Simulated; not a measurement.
Crystal: RbClO2.

```
Rb Cl O
1.0
     3.24107   -3.33721    0.00000
     3.24107    3.33721    0.00000
     0.00000    0.00000    8.01288
Rb Cl O
2 2 4
Direct
  0.50000 0.50000 0.00000
  0.50000 0.50000 0.50000
  0.03579 0.96421 0.75000
  0.96421 0.03579 0.25000
  0.62706 0.97350 0.25000
  0.97350 0.62706 0.75000
  0.02650 0.37294 0.25000
  0.37294 0.02650 0.75000
```

The cell comes from a database or a generator and needn't be the stable form of this composition.

```yaml
Program: an electronic-structure code
Task: single point
Functional: PBE
Potentials_or_basis: built-in PAW
Cutoff: "420 eV (not typed: the program's choice for these potentials)"
k_mesh: 6 × 6 × 4
Occupations: fermi-dirac, width 0.05 eV
Spin: no spin polarisation
```

On this cell: pressure 0.3 GPa; largest force 0.100 eV/Å; band gap on the k mesh 2.39 eV, indirect (least direct gap 2.86 eV).

The same run follows on a disturbed copy (atoms moved at random, drawn with an rms of 0.05 Å):

```
Rb Cl O
1.0
     3.24107   -3.33721    0.00000
     3.24107    3.33721    0.00000
     0.00000    0.00000    8.01288
Rb Cl O
2 2 4
Direct
  0.49318 0.49883 0.00584
  0.49166 0.49978 0.50486
  0.03296 0.96672 0.75189
  0.95806 0.03205 0.25413
  0.62800 0.97329 0.24777
  0.98989 0.61686 0.75022
  0.03175 0.38174 0.25287
  0.37484 0.03116 0.74775
```

**Question.** What changes?

**Answer.** The energy moves by +13.4 meV/atom; pressure -0.8 GPa; largest force 1.776 eV/Å; band gap on the k mesh 2.11 eV, indirect (least direct gap 2.57 eV).

Forces in eV/Å, atoms in the order of the input:
```
Rb   0.012 -0.022 -0.067
Rb   0.044 -0.015 -0.016
Cl  -0.305 -1.367 -0.015
Cl   1.775  0.051  0.023
O   -0.717  0.574 -0.012
O    0.540  0.890  0.036
O   -1.061 -0.601  0.009
O   -0.287  0.490  0.041
```

Stress tensor (GPa, compression positive):
```
-1.53 -1.63  0.04
-1.63 -0.87 -0.04
 0.04 -0.04  0.11
```

A k mesh can miss the band edges.

Run times: of two timed runs behind this (PBE single point; inputs of 8 atoms), the shorter took 2.6 s of wall time and the longer 9.8 s, on 4 threads of Arm Neoverse V2. Launch command: `dft run input.yaml --threads 4 --pin off --max-ram 10240MiB --backend cpu --events-out ev --progress --plain --runs-dir out`. The hosts were shared, so the times are rough. The program was a development build.
